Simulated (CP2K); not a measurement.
# As2 (SMILES [As]#[As]) at PBE/TZV2P-MOLOPT-PBE-GTH (core potential), part 2 of 2

CP2K 2026.2.

## (3) The distorted shape, same level

The input, gas.inp:

```
&GLOBAL
  PROJECT gas
  RUN_TYPE ENERGY
  PRINT_LEVEL MEDIUM
&END GLOBAL

&FORCE_EVAL
  METHOD QS
  &DFT
    BASIS_SET_FILE_NAME BASIS_MOLOPT_UZH
    POTENTIAL_FILE_NAME POTENTIAL_UZH
    &QS
      METHOD GPW
      EPS_DEFAULT 1.0E-10
    &END QS
    &MGRID
      CUTOFF 400
      REL_CUTOFF 50
      NGRIDS 4
    &END MGRID
    &POISSON
      PERIODIC NONE
      POISSON_SOLVER WAVELET
    &END POISSON
    &SCF
      SCF_GUESS ATOMIC
      EPS_SCF 1.0E-06
      MAX_SCF 50
      &OT
        MINIMIZER DIIS
        PRECONDITIONER FULL_ALL
      &END OT
      &OUTER_SCF
        EPS_SCF 1.0E-06
        MAX_SCF 5
      &END OUTER_SCF
    &END SCF
    &XC
      &XC_FUNCTIONAL PBE
      &END XC_FUNCTIONAL
    &END XC
    &PRINT
      &MOMENTS
        PERIODIC F
        REFERENCE COM
        MAX_MOMENT 1
      &END MOMENTS
      &MO_CUBES
        NLUMO 5
        NHOMO -1
        WRITE_CUBE F
      &END MO_CUBES
      &HIRSHFELD OFF
      &END HIRSHFELD
    &END PRINT
  &END DFT
  &SUBSYS
    &CELL
      ABC 12.7 12.7 12.7
      PERIODIC NONE
    &END CELL
    &COORD
      UNIT bohr
      As     0.0000000     0.0000000    -1.1795859
      As     0.0000000     0.0000000     3.9523433
    &END COORD
    &TOPOLOGY
      &CENTER_COORDINATES
      &END CENTER_COORDINATES
    &END TOPOLOGY
    &KIND As
      BASIS_SET TZV2P-MOLOPT-PBE-GTH-q5
      POTENTIAL GTH-PBE-q5
    &END KIND
  &END SUBSYS
&END FORCE_EVAL
```

Launch:

```
$ OMP_NUM_THREADS=1 cp2k.psmp gas.inp > gas.out
```

The log of the run:

```text
CP2K| version string:                                       CP2K version 2026.2
 CP2K| Input file name                                                   gas.inp

 GLOBAL| Basis set file name                                    BASIS_MOLOPT_UZH
 GLOBAL| Potential file name                                       POTENTIAL_UZH
 GLOBAL| Coordinate file name                                      __STD_INPUT__
 GLOBAL| Method name                                                        CP2K
 GLOBAL| Project name                                                        gas
 GLOBAL| Run type                                                         ENERGY
 GLOBAL| FFT library                                                       FFTW3
 GLOBAL| Diagonalization library                                       ScaLAPACK
 GLOBAL| Global print level                                               MEDIUM
 GLOBAL| Total number of message passing processes                             1
 GLOBAL| Number of threads for this process                                    1
 GLOBAL| CPU model name                                                  UNKNOWN

 CELL| Volume [angstrom^3]:                                          2048.383000
 CELL| Vector a [angstrom]:      12.700     0.000     0.000   |a| =    12.700000
 CELL| Vector b [angstrom]:       0.000    12.700     0.000   |b| =    12.700000
 CELL| Vector c [angstrom]:       0.000     0.000    12.700   |c| =    12.700000
 CELL| Angle (b,c), alpha [degree]:                                    90.000000
 CELL| Angle (a,c), beta  [degree]:                                    90.000000
 CELL| Angle (a,b), gamma [degree]:                                    90.000000
 CELL| Numerically orthorhombic:                                             YES
 CELL| Periodicity                                                          NONE

 GENERATE|  Preliminary Number of Bonds generated:                             0
 GENERATE|  Achieved consistency in connectivity generation.

 DFT| Spin restricted Kohn-Sham (RKS) calculation                            RKS
 DFT| Multiplicity                                                             1
 DFT| Number of spin states                                                    1
 DFT| Charge                                                                   0
 DFT| Self-interaction correction (SIC)                                       NO
 DFT| Cutoffs: density                                              1.000000E-10
 DFT|          gradient                                             1.000000E-10
 DFT|          tau                                                  1.000000E-10
 DFT|          cutoff_smoothing_range                               0.000000E+00
 DFT| XC density smoothing                                                  NONE
 DFT| XC derivatives                                                          PW

 FUNCTIONAL| PBE:

 QS| Method:                                                                 GPW
 QS| Density plane wave grid type                        NON-SPHERICAL FULLSPACE
 QS| Number of grid levels:                                                    4
 QS| Density cutoff [a.u.]:                                                200.0
 QS| Multi grid cutoff [a.u.]: 1) grid level                               200.0
 QS|                           2) grid level                                66.7
 QS|                           3) grid level                                22.2
 QS|                           4) grid level                                 7.4
 QS| Grid level progression factor:                                          3.0
 QS| Relative density cutoff [a.u.]:                                        25.0
 QS| Interaction thresholds: eps_pgf_orb:                                1.0E-05
 QS|                         eps_filter_matrix:                          0.0E+00
 QS|                         eps_core_charge:                            1.0E-12
 QS|                         eps_rho_gspace:                             1.0E-10
 QS|                         eps_rho_rspace:                             1.0E-10
 QS|                         eps_gvg_rspace:                             1.0E-05
 QS|                         eps_ppl:                                    1.0E-02
 QS|                         eps_ppnl:                                   1.0E-07

 ATOMIC KIND INFORMATION

  1. Atomic kind: As                                    Number of atoms:       2

     Orbital Basis Set                                   TZV2P-MOLOPT-PBE-GTH-q5

       Number of orbital shell sets:                                           1
       Number of orbital shells:                                               9
       Number of primitive Cartesian functions:                                4
       Number of Cartesian basis functions:                                   34
       Number of spherical basis functions:                                   29
       Norm type:                                                              2

       Atomic covalent radius [Angstrom]:                                  1.200

       Atomic van der Waals radius [Angstrom]:                             1.850

     GTH Potential information for                                    GTH-PBE-q5
       Gaussian exponent of the core charge distribution:               1.845000
       Electronic configuration (s p d ...):                       2   3   0   0

 MOLECULE KIND INFORMATION

 All atoms are their own molecule, skipping detailed information

 TOTAL NUMBERS AND MAXIMUM NUMBERS

  Total number of            - Atomic kinds:                                   1
                             - Atoms:                                          2
                             - Shell sets:                                     2
                             - Shells:                                        18
                             - Primitive Cartesian functions:                  8
                             - Cartesian basis functions:                     68
                             - Spherical basis functions:                     58

  Maximum angular momentum of the orbital basis functions:                     3

 MODULE QUICKSTEP: ATOMIC COORDINATES IN ANGSTROM

   Atom Kind Element         X             Y             Z       Z(eff)     Mass
      1    1 As   33      6.350000      6.350000      4.992150   5.0000  74.9216
      2    1 As   33      6.350000      6.350000      7.707850   5.0000  74.9216

 SCF PARAMETERS         Density guess:                                    ATOMIC
                        --------------------------------------------------------
                        max_scf:                                              50
                        max_scf_history:                                       0
                        max_diis:                                              4
                        --------------------------------------------------------
                        eps_scf:                                        1.00E-06
                        eps_scf_history:                                0.00E+00
                        eps_diis:                                       0.00E+00
                        eps_eigval:                                     1.00E-05
                        --------------------------------------------------------
                        level_shift [a.u.]:                             0.000000
                        --------------------------------------------------------
                        Outer loop SCF in use
                        No variables optimised in outer loop
                        eps_scf                                         1.00E-06
                        max_scf                                                5
                        No outer loop optimization
                        step_size                                       5.00E-01

 PW_GRID| Information for grid number                                          1
 PW_GRID| Cutoff [a.u.]                                                    200.0
 PW_GRID| spherical cutoff:                                                   NO
 PW_GRID|   Bounds   1            -80      79                Points:         160
 PW_GRID|   Bounds   2            -80      79                Points:         160
 PW_GRID|   Bounds   3            -80      79                Points:         160
 PW_GRID| Volume element (a.u.^3)  0.3375E-02     Volume (a.u.^3)     13823.1738
 PW_GRID| Grid span                                                    FULLSPACE
 [... coarser grids ...]

 POISSON| Solver                                                         WAVELET
 POISSON| Wavelet| Scaling function                                           40
 POISSON| Periodicity                                                       NONE

 Extrapolation method: initial_guess

 Atomic guess: The first density matrix is obtained in terms of atomic orbitals
               and electronic configurations assigned to each atomic kind

 [... atomic calculations of the guess ...]

 Re-scaling the density matrix to get the right number of electrons
                  # Electrons              Trace(P)               Scaling factor
                           10                10.000                        1.000

 Number of electrons:                                                         10
 Number of occupied orbitals:                                                  5
 Number of molecular orbitals:                                                 5

 Number of orbital functions:                                                 58
 Number of independent orbital functions:                                     58

 SCF WAVEFUNCTION OPTIMIZATION

  ----------------------------------- OT ---------------------------------------
  Minimizer      : DIIS                : direct inversion
                                         in the iterative subspace
                                         using   7 DIIS vectors
                                         safer DIIS on
  Preconditioner : FULL_ALL            : diagonalization, state selective
  Precond_solver : DEFAULT
  stepsize       :    0.15000000                  energy_gap     :    0.08000000
  eps_taylor     :   0.10000E-15                  max_taylor     :             4
  ----------------------------------- OT ---------------------------------------

  Step     Update method      Time    Convergence         Total energy    Change
  ------------------------------------------------------------------------------
     1 OT DIIS     0.15E+00    4.1     0.17364148       -11.9759063772 -1.20E+01
     2 OT DIIS     0.15E+00    3.4     0.30653142       -11.4500952675  5.26E-01
     3 OT DIIS     0.15E+00    3.4     0.20755575       -11.9441943358 -4.94E-01
     4 OT DIIS     0.15E+00    3.4     0.12380365       -12.2100089824 -2.66E-01
     5 OT DIIS     0.15E+00    3.4     0.05747100       -12.3037776128 -9.38E-02
     6 OT DIIS     0.15E+00    3.5     0.06727752       -12.3361993115 -3.24E-02
     7 OT SD       0.15E+00    3.4     0.06333594       -12.3531190968 -1.69E-02
     8 OT DIIS     0.15E+00    3.4     0.13823834       -12.3280185473  2.51E-02
     9 OT SD       0.15E+00    3.4     0.04484871       -12.3645976885 -3.66E-02
    10 OT DIIS     0.15E+00    3.4     0.08239977       -12.4022263415 -3.76E-02
    11 OT SD       0.15E+00    3.4     0.03252173       -12.3575798559  4.46E-02
    12 OT SD       0.15E+00    3.4     0.04182752       -12.3901458436 -3.26E-02
    13 OT DIIS     0.15E+00    3.4     0.11533071       -12.3826334801  7.51E-03
    14 OT DIIS     0.15E+00    3.5     0.02549508       -12.4433047662 -6.07E-02
    15 OT DIIS     0.15E+00    3.4     0.01811955       -12.4748106708 -3.15E-02
    16 OT DIIS     0.15E+00    3.4     0.01072632       -12.4764192745 -1.61E-03
    17 OT DIIS     0.15E+00    3.4     0.00745816       -12.4799134247 -3.49E-03
    18 OT DIIS     0.15E+00    3.4     0.00351740       -12.4804273636 -5.14E-04
    19 OT DIIS     0.15E+00    3.4     0.00216962       -12.4806008679 -1.74E-04
    20 OT DIIS     0.15E+00    3.4     0.00114868       -12.4806450884 -4.42E-05
    21 OT DIIS     0.15E+00    3.4     0.00057181       -12.4806667755 -2.17E-05
    22 OT DIIS     0.15E+00    3.5     0.00027901       -12.4806690126 -2.24E-06
    23 OT DIIS     0.15E+00    3.4     0.00008730       -12.4806704963 -1.48E-06
    24 OT DIIS     0.15E+00    3.4     0.00005329       -12.4806707476 -2.51E-07
    25 OT DIIS     0.15E+00    3.4     0.00002854       -12.4806708741 -1.26E-07
    26 OT DIIS     0.15E+00    3.4     0.00001681       -12.4806709192 -4.51E-08
    27 OT DIIS     0.15E+00    3.4     0.00001358       -12.4806709265 -7.28E-09
    28 OT DIIS     0.15E+00    3.5     0.00000754       -12.4806709292 -2.73E-09
    29 OT DIIS     0.15E+00    3.5     0.00000349       -12.4806709297 -5.25E-10
    30 OT DIIS     0.15E+00    3.5     0.00000185       -12.4806709299 -1.48E-10
    31 OT DIIS     0.15E+00    3.5     0.00000107       -12.4806709299 -4.76E-11
    32 OT DIIS     0.15E+00    3.5     0.00000112       -12.4806709299 -9.89E-12
    33 OT DIIS     0.15E+00    3.5     0.00000034       -12.4806709299 -1.09E-11

  *** SCF run converged in    33 steps ***

  Electronic density on regular grids:        -10.0000000000        0.0000000000
  Core density on regular grids:                9.9999999976       -0.0000000024
  Total charge density on r-space grids:       -0.0000000024
  Total charge density g-space grids:          -0.0000000024

  Overlap energy of the core charge distribution:               0.00000000001536
  Self energy of the core charge distribution:                -27.09432257439899
  Core Hamiltonian energy:                                      5.69350688680378
  Hartree energy:                                              11.80826191525077
  Exchange-correlation energy:                                 -2.88811715761332

  Total energy:                                               -12.48067092994240

  outer SCF iter =    1 RMS gradient =   0.34E-06 energy =        -12.4806709299
  outer SCF loop converged in   1 iterations or   33 steps

 !-----------------------------------------------------------------------------!
                     Mulliken Population Analysis

 #  Atom  Element  Kind  Atomic population                           Net charge
       1     As       1          5.000000                             -0.000000
       2     As       1          5.000000                              0.000000
 # Total charge                             10.000000                  0.000000

 !-----------------------------------------------------------------------------!

 ELECTRIC/MAGNETIC MOMENTS
  Reference Point [Bohr]             11.99976094     11.99976094     11.99976094
  Charges
    Electronic=    -10.00000000    Core=    10.00000000    Total=     0.00000000
  Dipoles are based on the traditional operator.
  Dipole moment [Debye]
    X= -0.1553073E-05 Y=  0.4369620E-06 Z=  0.2586084E-05  Total=      0.0000030

  Eigenvalues of the occupied subspace spin            1
 ---------------------------------------------
      -0.55710167     -0.50041743     -0.23964615     -0.20942381
      -0.20942381
 Fermi Energy [eV] :   -5.698712

  Using OT eigensolver for additional unoccupied orbitals spin            1
  Lowest Eigenvalues of the unoccupied subspace spin            1
 -----------------------------------------------------
 WARNING : did not converge in ot_eigensolver
 number of iterations          299  exceeded maximum
 current gradient / target gradient   1.0694656353730436E-005  /    1.0000000000000001E-005
      -0.16072211     -0.16072210     -0.08511089      0.14568182
       0.16091235

 HOMO - LUMO gap [eV] :    1.325241

 ENERGY| Total FORCE_EVAL ( QS ) energy [hartree]            -12.480670929942402

 MEMORY| Estimated peak process memory [MiB]                                1302

 -------------------------------------------------------------------------------
 ----                             MULTIGRID INFO                            ----
 -------------------------------------------------------------------------------
 count for grid        1:              0          cutoff [a.u.]          200.00
 count for grid        2:           3996          cutoff [a.u.]           66.67
 count for grid        3:            981          cutoff [a.u.]           22.22
 count for grid        4:            399          cutoff [a.u.]            7.41
 total gridlevel count  :           5376

 -------------------------------------------------------------------------------
 -                                                                             -
 -                                T I M I N G                                  -
 -                                                                             -
 -------------------------------------------------------------------------------
 SUBROUTINE                       CALLS  ASD         SELF TIME        TOTAL TIME
                                MAXIMUM       AVERAGE  MAXIMUM  AVERAGE  MAXIMUM
 CP2K                                 1  1.0    0.235    0.235  117.510  117.510
 qs_energies                          1  2.0    0.000    0.000  116.259  116.259
 scf_env_do_scf                       1  3.0    0.000    0.000  114.279  114.279
 scf_env_do_scf_inner_loop           33  4.0    0.003    0.003  110.134  110.134
 qs_ks_update_qs_env                 34  5.0    0.000    0.000  101.630  101.630
 rebuild_ks_matrix                   33  6.0    0.000    0.000  101.629  101.629
 qs_ks_build_kohn_sham_matrix        33  7.0    0.004    0.004  101.629  101.629
 fft_wrap_pw1pw2                    633 10.1    0.011    0.011   69.064   69.064
 fft_wrap_pw1pw2_200                432 11.4    8.954    8.954   67.290   67.290
 qs_vxc_create                       33  8.0    0.001    0.001   57.916   57.916
 xc_vxc_pw_create                    33  9.0    0.672    0.672   57.916   57.916
 fft3d_s                            634 12.1   33.755   33.755   33.763   33.763
 xc_pw_derive                       198 11.0    0.002    0.002   33.226   33.226
 xc_rho_set_and_dset_create          33 10.0    0.469    0.469   32.895   32.895
 pw_poisson_solve                    33  8.0    2.688    2.688   31.652   31.652
 -------------------------------------------------------------------------------

 -------------------------------------------------------------------------------
```

Wall time 2 min (1 thread of Arm Neoverse V1, shared host); peak memory 1.4 GiB.

## (4) Results

What follows sums up all 2 parts.

At PBE/TZV2P-MOLOPT-PBE-GTH (core potential):

| quantity | value |
| --- | --- |
| first shape: total energy | -12.55894 Eh |
| first shape: dipole moment | 0.00 D |
| first shape: HOMO energy | -6.47 eV |
| first shape: LUMO energy | -3.31 eV |
| first shape: HOMO–LUMO gap | 3.17 eV |
| distorted shape: total energy | -12.48067 Eh |
| distorted shape: dipole moment | 0.00 D |
| distorted shape: HOMO energy | -5.70 eV |
| distorted shape: LUMO energy | -4.37 eV |
| distorted shape: HOMO–LUMO gap | 1.33 eV |
| energy change with the As1–As2 bond stretched from 2.089 to 2.716 Å | 2.130 eV |

What this shows: With the As1–As2 bond stretched from 2.089 to 2.716 Å the energy rises by 2.13 eV (206 kJ/mol). The first shape isn't relaxed at this level, so the change isn't measured from a minimum.
